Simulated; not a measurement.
# CsAu3: one candidate structure, part 3 of 4

Where does CsAu3 go from the start given, Ni3Sn (D0_19) type (P6_3/mmc, No. 194)?

DFT PBE, scalar-relativistic, plane waves, PAW. Earlier steps stand in the parts before.

## Step 4: The relaxation (candidate A)

input.yaml

```yaml
crystal:
  lattice:
    - [8.030115315, 0.0, 0.0]
    - [-4.0150576575, 6.9542838581, 0.0]
    - [0.0, 0.0, 4.6544461563]
  atoms:
    - { symbol: Cs, position: [0.3333333333, 0.6666666667, 0.25] }
    - { symbol: Cs, position: [0.6666666667, 0.3333333333, 0.75] }
    - { symbol: Au, position: [0.8808339359, 0.7616678718, 0.25] }
    - { symbol: Au, position: [0.1191660641, 0.8808339359, 0.75] }
    - { symbol: Au, position: [0.2383321282, 0.1191660641, 0.25] }
    - { symbol: Au, position: [0.1191660641, 0.2383321282, 0.75] }
    - { symbol: Au, position: [0.8808339359, 0.1191660641, 0.25] }
    - { symbol: Au, position: [0.7616678718, 0.8808339359, 0.75] }
basis:
  ecutwfc: 420
kpoints:
  mp_grid: { grid: [6, 6, 8] }
hamiltonian:
  xc: pbe
scf:
  occupations: { method: gaussian, width: 0.1 }
output:
  forces: true
  stress: true
  eigenvalues: true
relax:
  adjacent_minimum: "off"
  f_tol: 0.01
  max_steps: 80
  cell: { stress_tol: 0.05 }
```

Launch:

```sh
dft run input.yaml --threads 1 --pin off --max-ram 2560MiB --backend cpu --events-out ev --progress --plain --runs-dir out
```

Log:

```text
Warning: RAYON_NUM_THREADS=1 ignored (pool sized by the plan → 1); use --threads N
Engine: dft, x86_64-unknown-linux-gnu
Pseudopotentials: kind: paw
Pseudopotential: Cs, paw, valence charge 9, recommended cutoff 420 eV (normal), Cs.paw
Pseudopotential: Au, paw, valence charge 19, recommended cutoff 420 eV (normal), Au.paw
Functional definition: PBE
  parameter kappa = 0.804
  parameter beta = 0.06672455060314922
  exchange = pbe_x(kappa = kappa, mu = beta*pi^2/3)
  correlation = pbe_c(beta = beta)
Crystal: 8 atoms, lattice volume = 259.922 Å³
Basis set: ecut = 420 eV, 5085 PW (Γ), exchange–correlation on 108×108×64 points (8 copies of the dense FFT grid, shifted against one another)
Bands: 80, of which v1, the nominal top of the filled ones, is band 66 counted from 1 (65 counted from 0)
Symmetry: 24 space group operations
Space group: P63/mmc (ITA 194), of the structure as read, at distance tolerance 6.4e-5 Å
k-points: 35 of 288
Non-local potential: Cs, projectors of the file, l = 0: 3, l = 1: 2, l = 2: 2, l = 3: 2
Non-local potential: Au, projectors of the file, l = 0: 3, l = 1: 2, l = 2: 2, l = 3: 1
PAW form: soft (Blöchl's): semilocal exchange-correlation on the pseudo side does not see the compensation charge
PAW one-centre angular grid: Cs, 194 points (default); XC on 64 Gauss nodes
PAW one-centre angular grid: Au, 590 points (default); XC on 64 Gauss nodes
Initial density: superposition of atomic densities (neutral atoms: chi_scale 0, normalization atom), corrected by the library's trained network
Initial wavefunctions: pseudopotential atomic-orbital guess
Functional: x = pbe(κ = 0.804, μ = 0.2195149727645171), c = pbe(β = 0.06672455060314922)
SCF iter   1: F=—  HF=-90237.746467 eV  |F-HF|=—  |Δ(HF+E_count)|=         —  Δρ=3.08e-3  dr2=2.93e-2  ethr=1.77e-3  ⟨swp⟩=6.9  Hψ=11047  notcnv=0  defer=61
preconditioner: auto → LDOS  [metal: Δε(μ)=0.033 eV  Ē_g=8.817 eV  σ=0.100 eV  W_gap=0.18  n_scr=68 (ndim 8)  ℏωp=21.1 eV  f_vac=0.146  D(μ)=2.03/eV (n_scr^D=6)  β→1.0]
SCF iter   2: F=—  HF=-90237.766929 eV  |F-HF|=—  |Δ(HF+E_count)|=   2.05e-2  Δρ=3.27e-3  dr2=1.09e-1  ethr=2.22e-5  ⟨swp⟩=2.1  Hψ=5556  notcnv=0  defer=172
SCF iter   3: F=—  HF=-90237.746287 eV  |F-HF|=—  |Δ(HF+E_count)|=   2.06e-2  Δρ=7.42e-4  dr2=4.91e-3  ethr=2.22e-5  ⟨swp⟩=2.5  Hψ=5025  notcnv=0  defer=172
SCF iter   4: F=—  HF=-90237.745290 eV  |F-HF|=—  |Δ(HF+E_count)|=   9.97e-4  Δρ=1.76e-4  dr2=7.97e-5  ethr=3.72e-6  ⟨swp⟩=2.0  Hψ=3747  notcnv=0  defer=172
SCF iter   5: F=—  HF=-90237.745639 eV  |F-HF|=—  |Δ(HF+E_count)|=   3.49e-4  Δρ=6.64e-5  dr2=1.43e-5  ethr=6.04e-8  ⟨swp⟩=2.0  Hψ=4741  notcnv=0  defer=117
SCF iter   6: F=—  HF=-90237.745638 eV  |F-HF|=—  |Δ(HF+E_count)|=   6.21e-7  Δρ=1.35e-5  dr2=6.12e-7  ethr=1.09e-8  ⟨swp⟩=2.0  Hψ=3754  notcnv=0  defer=117
SCF iter   7: F=-90237.745638 eV  HF=-90237.745638 eV  |F-HF|=1.15e-8  |Δ(HF+E_count)|=   2.86e-7  Δρ=2.31e-6  dr2=1.91e-8  ethr=7.58e-11  ⟨swp⟩=11.7  Hψ=12694  notcnv=0
SCF 1 converged in 7 iterations: F = -90237.745638 eV  dr2 = 1.91e-8
relax step   1: F+E_penalty+E_count = -90237.74563820 eV  Δ(F+E_penalty+E_count) = +0.000e0 eV  max|allowed force component| = 3.418e-2 eV/Å  Δτ_max = 0.0000 Å  P = -0.229 GPa  Ω = 259.922 Å³  (7 SCF iters, dr2 threshold 1.00e-7 eV, accepted)
Crystal: 8 atoms, lattice volume = 257.872 Å³
Basis set: ecut = 420 eV, 5121 PW (Γ), exchange–correlation on 108×108×64 points (8 copies of the dense FFT grid, shifted against one another)
Initial density: handed on by an earlier stage of this run
Initial wavefunctions: those handed on with the density
iter 1 solved again at ethr=5.94e-6 eV; its pass at ethr=3.10e-3 eV (dr2=7.84e-3 eV) is discarded
SCF iter   1: F=—  HF=-90237.773931 eV  |F-HF|=—  |Δ(HF+E_count)|=         —  Δρ=1.37e-3  dr2=7.54e-3  ethr=5.94e-6  ⟨swp⟩=2.1  Hψ=13580  notcnv=0
preconditioner: auto → LDOS  [metal: Δε(μ)=0.024 eV  Ē_g=8.813 eV  σ=0.100 eV  W_gap=0.13  n_scr=68 (ndim 8)  ℏωp=21.2 eV  f_vac=0.146  D(μ)=3.32/eV (n_scr^D=8)  β→1.0]
SCF iter   2: F=—  HF=-90237.773604 eV  |F-HF|=—  |Δ(HF+E_count)|=   3.28e-4  Δρ=1.15e-3  dr2=6.47e-3  ethr=5.71e-6  ⟨swp⟩=2.0  Hψ=4033  notcnv=0
SCF iter   3: F=—  HF=-90237.772591 eV  |F-HF|=—  |Δ(HF+E_count)|=   1.01e-3  Δρ=3.12e-4  dr2=9.70e-4  ethr=4.90e-6  ⟨swp⟩=2.0  Hψ=3993  notcnv=0
SCF iter   4: F=—  HF=-90237.772423 eV  |F-HF|=—  |Δ(HF+E_count)|=   1.69e-4  Δρ=1.13e-4  dr2=4.71e-5  ethr=7.35e-7  ⟨swp⟩=2.1  Hψ=3974  notcnv=0
SCF iter   5: F=—  HF=-90237.772794 eV  |F-HF|=—  |Δ(HF+E_count)|=   3.71e-4  Δρ=2.63e-5  dr2=3.20e-6  ethr=3.57e-8  ⟨swp⟩=2.0  Hψ=3973  notcnv=0
SCF iter   6: F=-90237.772795 eV  HF=-90237.772795 eV  |F-HF|=5.62e-8  |Δ(HF+E_count)|=   6.97e-7  Δρ=5.56e-6  dr2=8.52e-8  ethr=6.06e-10  ⟨swp⟩=8.1  Hψ=11943  notcnv=0
SCF 2 converged in 6 iterations: F = -90237.772795 eV  dr2 = 8.52e-8
relax step   2: F+E_penalty+E_count = -90237.77279466 eV  Δ(F+E_penalty+E_count) = -2.716e-2 eV  max|allowed force component| = 3.503e-2 eV/Å  Δτ_max = 0.0055 Å  P = +0.137 GPa  Ω = 257.872 Å³  energy of the carried Pulay correction = +2.960e-4 eV  (6 SCF iters, dr2 threshold 8.00e-7 eV, accepted)
Crystal: 8 atoms, lattice volume = 258.818 Å³
Basis set: ecut = 420 eV, 5097 PW (Γ), exchange–correlation on 108×108×64 points (8 copies of the dense FFT grid, shifted against one another)
iter 1 solved again at ethr=4.39e-6 eV; its pass at ethr=3.10e-3 eV (dr2=5.80e-3 eV) is discarded
SCF iter   1: F=—  HF=-90237.773631 eV  |F-HF|=—  |Δ(HF+E_count)|=         —  Δρ=8.83e-4  dr2=6.04e-3  ethr=4.39e-6  ⟨swp⟩=2.4  Hψ=11214  notcnv=0
preconditioner: auto → LDOS  [metal: Δε(μ)=0.016 eV  Ē_g=8.813 eV  σ=0.100 eV  W_gap=0.09  n_scr=68 (ndim 8)  ℏωp=21.2 eV  f_vac=0.146  D(μ)=3.28/eV (n_scr^D=8)  β→1.0]
SCF iter   2: F=—  HF=-90237.776274 eV  |F-HF|=—  |Δ(HF+E_count)|=   2.64e-3  Δρ=1.39e-3  dr2=1.94e-2  ethr=4.39e-6  ⟨swp⟩=2.3  Hψ=4808  notcnv=0  recentre
SCF iter   3: F=—  HF=-90237.772484 eV  |F-HF|=—  |Δ(HF+E_count)|=   3.79e-3  Δρ=1.32e-4  dr2=8.27e-5  ethr=4.39e-6  ⟨swp⟩=2.0  Hψ=3999  notcnv=0
SCF iter   4: F=—  HF=-90237.772836 eV  |F-HF|=—  |Δ(HF+E_count)|=   3.52e-4  Δρ=3.92e-5  dr2=5.42e-6  ethr=6.26e-8  ⟨swp⟩=2.0  Hψ=4396  notcnv=0
SCF iter   5: F=—  HF=-90237.772835 eV  |F-HF|=—  |Δ(HF+E_count)|=   1.30e-6  Δρ=1.06e-5  dr2=3.63e-7  ethr=4.11e-9  ⟨swp⟩=2.0  Hψ=4203  notcnv=0
SCF iter   6: F=-90237.772835 eV  HF=-90237.772835 eV  |F-HF|=8.44e-9  |Δ(HF+E_count)|=   2.93e-8  Δρ=3.55e-6  dr2=2.88e-8  ethr=9.20e-11  ⟨swp⟩=7.0  Hψ=11483  notcnv=0
SCF 3 converged in 6 iterations: F = -90237.772835 eV  dr2 = 2.88e-8
relax step   3: F+E_penalty+E_count = -90237.77283474 eV  Δ(F+E_penalty+E_count) = -4.008e-5 eV  max|allowed force component| = 6.274e-2 eV/Å  Δτ_max = 0.0073 Å  P = -0.167 GPa  Ω = 258.818 Å³  energy of the carried Pulay correction = +1.590e-4 eV  (6 SCF iters, dr2 threshold 1.21e-7 eV, accepted)
Crystal: 8 atoms, lattice volume = 259.352 Å³
Basis set: ecut = 420 eV, 5073 PW (Γ), exchange–correlation on 108×108×64 points (8 copies of the dense FFT grid, shifted against one another)
iter 1 solved again at ethr=1.39e-6 eV; its pass at ethr=3.10e-3 eV (dr2=1.84e-3 eV) is discarded
SCF iter   1: F=—  HF=-90237.774081 eV  |F-HF|=—  |Δ(HF+E_count)|=         —  Δρ=7.35e-4  dr2=1.80e-3  ethr=1.39e-6  ⟨swp⟩=3.0  Hψ=11078  notcnv=0
preconditioner: auto → LDOS  [metal: Δε(μ)=0.015 eV  Ē_g=8.807 eV  σ=0.100 eV  W_gap=0.08  n_scr=68 (ndim 8)  ℏωp=21.1 eV  f_vac=0.147  D(μ)=3.31/eV (n_scr^D=8)  β→1.0]
SCF iter   2: F=—  HF=-90237.775220 eV  |F-HF|=—  |Δ(HF+E_count)|=   1.14e-3  Δρ=8.27e-4  dr2=7.81e-3  ethr=1.37e-6  ⟨swp⟩=2.2  Hψ=4918  notcnv=0  recentre
SCF iter   3: F=—  HF=-90237.773633 eV  |F-HF|=—  |Δ(HF+E_count)|=   1.59e-3  Δρ=2.01e-4  dr2=8.47e-5  ethr=1.37e-6  ⟨swp⟩=2.1  Hψ=4653  notcnv=0
SCF iter   4: F=—  HF=-90237.773981 eV  |F-HF|=—  |Δ(HF+E_count)|=   3.48e-4  Δρ=1.96e-5  dr2=1.96e-6  ethr=6.41e-8  ⟨swp⟩=2.0  Hψ=3997  notcnv=0
SCF iter   5: F=—  HF=-90237.773981 eV  |F-HF|=—  |Δ(HF+E_count)|=   1.92e-7  Δρ=1.29e-5  dr2=4.06e-7  ethr=1.86e-10  ⟨swp⟩=8.1  Hψ=13629  notcnv=0
SCF iter   6: F=-90237.773981 eV  HF=-90237.773981 eV  |F-HF|=5.30e-9  |Δ(HF+E_count)|=   9.63e-8  Δρ=2.10e-6  dr2=1.15e-8  ethr=1.86e-10  ⟨swp⟩=4.0  Hψ=8728  notcnv=0
SCF 4 converged in 6 iterations: F = -90237.773981 eV  dr2 = 1.15e-8
relax step   4: F+E_penalty+E_count = -90237.77398121 eV  Δ(F+E_penalty+E_count) = -1.146e-3 eV  max|allowed force component| = 3.075e-3 eV/Å  Δτ_max = 0.0082 Å  P = -0.003 GPa  Ω = 259.352 Å³  energy of the carried Pulay correction = +8.201e-5 eV  (6 SCF iters, dr2 threshold 2.46e-7 eV, accepted)
Basis set: ecut = 420 eV, 5073 PW (Γ), exchange–correlation on 120×120×64 points (8 copies of the dense FFT grid, shifted against one another)
Initial wavefunctions: pseudopotential atomic-orbital guess (no wavefunctions were taken with the density)
iter 1 solved again at ethr=1.91e-7 eV; its pass at ethr=3.10e-3 eV (dr2=2.52e-4 eV) is discarded
SCF iter   1: F=—  HF=-90237.772293 eV  |F-HF|=—  |Δ(HF+E_count)|=         —  Δρ=1.21e-4  dr2=1.46e-6  ethr=1.91e-7  ⟨swp⟩=3.1  Hψ=18327  notcnv=0
preconditioner: auto → LDOS  [metal: Δε(μ)=0.016 eV  Ē_g=8.808 eV  σ=0.100 eV  W_gap=0.09  n_scr=68 (ndim 8)  ℏωp=21.1 eV  f_vac=0.148  D(μ)=3.29/eV (n_scr^D=8)  β→1.0]
SCF iter   2: F=—  HF=-90237.773799 eV  |F-HF|=—  |Δ(HF+E_count)|=   1.51e-3  Δρ=8.47e-6  dr2=2.39e-7  ethr=1.11e-9  ⟨swp⟩=2.3  Hψ=4703  notcnv=0
SCF iter   3: F=—  HF=-90237.773798 eV  |F-HF|=—  |Δ(HF+E_count)|=   1.07e-7  Δρ=5.66e-6  dr2=1.75e-7  ethr=1.81e-10  ⟨swp⟩=3.0  Hψ=5372  notcnv=0
SCF iter   4: F=—  HF=-90237.773798 eV  |F-HF|=—  |Δ(HF+E_count)|=   6.53e-8  Δρ=1.64e-6  dr2=6.05e-9  ethr=1.33e-10  ⟨swp⟩=2.0  Hψ=3963  notcnv=0
SCF iter   5: F=—  HF=-90237.773798 eV  |F-HF|=—  |Δ(HF+E_count)|=  3.06e-10  Δρ=4.49e-7  dr2=8.74e-10  ethr=4.59e-12  ⟨swp⟩=2.3  Hψ=4344  notcnv=0
SCF iter   6: F=—  HF=-90237.773798 eV  |F-HF|=—  |Δ(HF+E_count)|=  1.89e-10  Δρ=1.20e-7  dr2=9.04e-11  ethr=1.00e-12  ⟨swp⟩=2.0  Hψ=3984  notcnv=0
SCF iter   7: F=-90237.773798 eV  HF=-90237.773798 eV  |F-HF|=7.28e-11  |Δ(HF+E_count)|=  5.82e-11  Δρ=4.46e-8  dr2=1.39e-11  ethr=1.00e-12  ⟨swp⟩=5.5  Hψ=8744  notcnv=0
SCF 5 converged in 7 iterations: F = -90237.773798 eV  dr2 = 1.39e-11
relax step   5: F+E_penalty+E_count = -90237.77379849 eV  Δ(F+E_penalty+E_count) = +1.827e-4 eV  max|allowed force component| = 3.102e-3 eV/Å  Δτ_max = 0.0000 Å  P = -0.004 GPa  Ω = 259.352 Å³  stress off target by 1.74e-2 GPa  SCF on the basis re-selected at this cell (its energy is not comparable with the rows above)  (7 SCF iters)
basis re-selected at this cell: Δ(F+E_penalty+E_count) = +1.827e-4 eV, ΔP = -0.000 GPa vs the last step (what re-selecting the basis moved, of the pressure what is left beyond the Pulay correction that the steps carried, after the strain that the cell walked since its last selection, with what the two solves' SCF thresholds leave and, on support functions, any second-order correction that the steps lacked; it is no measure of the basis error at this ecutwfc). The dense FFT grid was sized anew with the basis: this SCF ran on 60×60×32 points, the steps before it on 54×54×32, so part of this shift can come from that change (see relax.cell in the input reference). This SCF's stress stands 1.74e-2 GPa from its target on what of the cell is left free (relax.cell.stress_tol is 5.00e-2 GPa) and its largest allowed force component is 3.10e-3 eV/Å (relax.f_tol is 1.00e-2 eV/Å): within both
SCF converged after 7 iterations
Free energy (F): -90237.773798 eV
Harris-Foulkes:  -90237.773798 eV  (|F-HF|=7.28e-11)
Internal energy: -90237.757323 eV  (E = F + TS)
E sigma→0 (E₀):  -90237.765561 eV
Entropy (-TS):   -0.016476 eV (-2.059 meV/atom)
Fermi energy:    9.256703 eV
--- Per-component energies (eV) ---
  E_band       = -2466.521924
  E_kinetic    = 3917.219741
  E_local      = -24312.902609  (includes V_loc(G=0)·N_el)
  E_nonlocal   = 504.218052
  E_hartree    = 10770.674927
  E_xc         = -1714.134290
  E_vxc        = -1900.029274  (∫ρ·V_xc dr)
  E_paw        = -68375.674677  (= ΣΔE_a)
  E_vpaw       = -2216.386774  (= ΣTr[D̂ρ^β])
  E_aug_tail   = 0.008613  (compensation charges beyond the density's cutoff)
  E_ewald      = -11027.167080
  E_smearing   = -0.016476  (= −TS)
  E_closure    = -0.000000  (closes the sum)
  Σ components = -90237.773798   (vs F -90237.773798, Δ=0.00e0)
--- Forces (eV/Å), atoms counted from 1 ---
  atom   1  Cs    -0.00000000    -0.00000000     0.00000000
  atom   2  Cs    -0.00000000     0.00000000     0.00000000
  atom   3  Au    -0.00000000    -0.00310177     0.00000000
  atom   4  Au     0.00268621    -0.00155089     0.00000000
  atom   5  Au     0.00268621     0.00155089     0.00000000
  atom   6  Au     0.00000000     0.00310177     0.00000000
  atom   7  Au    -0.00268621     0.00155089     0.00000000
  atom   8  Au    -0.00268621    -0.00155089     0.00000000
  max |Σ_I F_I| component: 9.11e-18 eV/Å
--- Stress (GPa, compression-positive) ---
       -0.014121       0.000000       0.000000
       -0.000000      -0.014121       0.000000
        0.000000       0.000000       0.017382
  P = ⅓ Tr σ = -0.0036 GPa (-0.036 kbar)
--- Band table (eV; the first three rows and the last of 35) ---
  k-point 0: bands = ["-95.4068", "-95.4014", "-95.4014", "-95.3958", "-95.3958", "-95.3957", "-46.9926", "-46.9406", "-46.9406", "-46.8826", "-46.8826", "-46.8752", "-46.8693", "-46.8607", "-46.8607", "-46.8506", "-46.8506", "-46.8270", "-46.8117", "-46.8040", "-46.7828", "-46.7828", "-46.7764", "-46.7764", "-12.4868", "-12.4734", "0.5564", "0.5564", "0.6731", "0.6731", "0.7578", "0.8069", "2.3014", "4.0391", "4.0391", "4.0785", "4.3922", "4.4289", "4.4289", "4.4405", "4.7231", "4.9867", "4.9867", "5.4474", "5.4530", "5.4530", "5.9760", "5.9760", "6.4983", "6.4983", "6.5031", "6.7115", "6.7115", "6.7361", "6.8419", "6.8419", "6.8794", "6.8794", "6.8822", "7.0707", "7.0707", "7.2893", "7.7322", "7.7322", "8.1727", "9.6903", "9.7641", "9.7641", "11.0068", "12.0693", "13.8632", "13.8873", "13.8873", "14.4089", "14.6987", "14.7531", "14.7531", "14.9458", "14.9458", "15.2615"]
  k-point 1: bands = ["-95.4064", "-95.4012", "-95.4012", "-95.3961", "-95.3961", "-95.3961", "-46.9872", "-46.9451", "-46.9451", "-46.8807", "-46.8807", "-46.8737", "-46.8737", "-46.8725", "-46.8719", "-46.8344", "-46.8344", "-46.8273", "-46.8145", "-46.8067", "-46.7830", "-46.7830", "-46.7768", "-46.7768", "-12.4828", "-12.4704", "0.5698", "0.5698", "0.6807", "0.6807", "0.6944", "0.7292", "2.4404", "3.9860", "3.9860", "4.0271", "4.4447", "4.4809", "4.4809", "4.4882", "4.8158", "5.0878", "5.0878", "5.3529", "5.3529", "5.5274", "6.0659", "6.0659", "6.1956", "6.3713", "6.3713", "6.6288", "6.6288", "6.7432", "6.7432", "6.7574", "6.9379", "6.9379", "7.0743", "7.2579", "7.2579", "7.2689", "7.7664", "7.7664", "7.9632", "9.8948", "9.8948", "9.9026", "10.5239", "11.6677", "13.5938", "13.5938", "13.9880", "13.9880", "14.0822", "14.0822", "14.0830", "14.9445", "15.1609", "15.8552"]
  k-point 2: bands = ["-95.4052", "-95.4006", "-95.4006", "-95.3973", "-95.3967", "-95.3967", "-46.9718", "-46.9512", "-46.9512", "-46.9055", "-46.9055", "-46.8809", "-46.8648", "-46.8548", "-46.8548", "-46.8278", "-46.8206", "-46.8205", "-46.8205", "-46.8145", "-46.7836", "-46.7836", "-46.7780", "-46.7780", "-12.4729", "-12.4634", "0.5467", "0.5599", "0.6053", "0.6053", "0.6960", "0.6960", "2.8028", "3.9222", "3.9428", "3.9428", "4.5823", "4.6107", "4.6107", "4.6406", "5.0856", "5.0856", "5.0892", "5.2044", "5.2044", "5.6876", "5.7559", "6.0981", "6.0981", "6.2708", "6.2708", "6.6699", "6.6699", "6.7054", "6.7054", "6.8176", "6.9979", "6.9979", "7.1913", "7.2106", "7.4197", "7.4197", "7.4347", "7.9142", "7.9142", "9.0520", "10.2233", "10.2233", "10.4904", "12.0589", "12.1191", "12.1191", "12.9909", "12.9909", "14.2872", "14.2872", "14.7100", "15.4164", "15.5850", "15.9563"]
  k-point 34: bands = ["-95.4013", "-95.4013", "-95.3986", "-95.3986", "-95.3986", "-95.3986", "-46.9434", "-46.9434", "-46.9434", "-46.9434", "-46.9228", "-46.9228", "-46.8397", "-46.8397", "-46.8279", "-46.8279", "-46.8211", "-46.8211", "-46.8211", "-46.8211", "-46.7822", "-46.7822", "-46.7822", "-46.7822", "-12.4561", "-12.4561", "0.3452", "0.3452", "0.6680", "0.6680", "0.6925", "0.6925", "3.5581", "3.5581", "4.2669", "4.2669", "4.2757", "4.2757", "5.0950", "5.0950", "5.1275", "5.1275", "5.1369", "5.1369", "5.5324", "5.5324", "5.9411", "5.9411", "6.0506", "6.0506", "6.0898", "6.0898", "6.8668", "6.8668", "6.9181", "6.9181", "6.9429", "6.9429", "7.2414", "7.2414", "7.3055", "7.3055", "7.3319", "7.3319", "8.7146", "8.7146", "9.2420", "9.2420", "11.7365", "11.7365", "11.8289", "11.8289", "12.2382", "12.2382", "14.2550", "14.2550", "14.4954", "14.4954", "16.4500", "16.4500"]
--- Relaxed structure (4 steps of the walk, 4 accepted, 1 SCFs on fresh bases) ---
  F+E_penalty+E_count = -90237.77379849 eV   max|allowed force component| = 3.102e-3 eV/Å   (the final SCF, on the basis selected at the relaxed cell)
  cell:  # Å, volume = 259.3520 Å³
    - [8.112974365422172, 0.0, 0.0]
    - [-4.056487182711086, 7.026041900707536, 0.0]
    - [0.0, 0.0, 4.549866918908782]
  atoms:
    - { symbol: Cs, position: [0.3333333333333333, 0.6666666666666667, 0.25] }
    - { symbol: Cs, position: [0.6666666666666667, 0.3333333333333333, 0.75] }
    - { symbol: Au, position: [0.8805051514265188, 0.7610103028530376, 0.25] }
    - { symbol: Au, position: [0.11949484857348114, 0.8805051514265189, 0.75] }
    - { symbol: Au, position: [0.23898969714696225, 0.11949484857348112, 0.25] }
    - { symbol: Au, position: [0.11949484857348112, 0.23898969714696225, 0.75] }
    - { symbol: Au, position: [0.8805051514265189, 0.11949484857348112, 0.25] }
    - { symbol: Au, position: [0.7610103028530376, 0.8805051514265189, 0.75] }
```

Run time: 3.3 min. Hardware: 1 thread of Intel Xeon Platinum 8488C (Sapphire Rapids), shared host; peak memory 0.86 GiB.

Relaxation path:

| step | energy from step 1 (eV/cell) | largest force component (eV/Å) | pressure (GPa) | volume (Å³) |
| --- | --- | --- | --- | --- |
| 1 | 0.0000 | 0.0342 | -0.23 | 259.92 |
| 2 | -0.0272 | 0.0350 | 0.14 | 257.87 |
| 3 | -0.0272 | 0.0627 | -0.17 | 258.82 |
| 4 | -0.0283 | 0.0031 | 0.00 | 259.35 |
| 5 | -0.0282 | 0.0031 | 0.00 | 259.35 |

Step 1 is the start. Step 5 repeats the geometry before it on a plane-wave basis chosen anew for that cell, so its energy need not be comparable with the rows above.

|  | before | after | change |
| --- | --- | --- | --- |
| a (Å) | 8.030 | 8.113 | +1.0 % |
| b (Å) | 8.030 | 8.113 | +1.0 % |
| c (Å) | 4.654 | 4.550 | -2.2 % |
| volume (Å³/atom) | 32.49 | 32.42 | -0.2 % |
| shortest distance (Å) | 2.857 | 2.828 | -1.0 % |
| space group (0.01 Å) | P6_3/mmc | P6_3/mmc | same |

Forces and stress were held to the start's 24 operations: a distortion of lower symmetry was not tested.

[end of part 3 of 4]
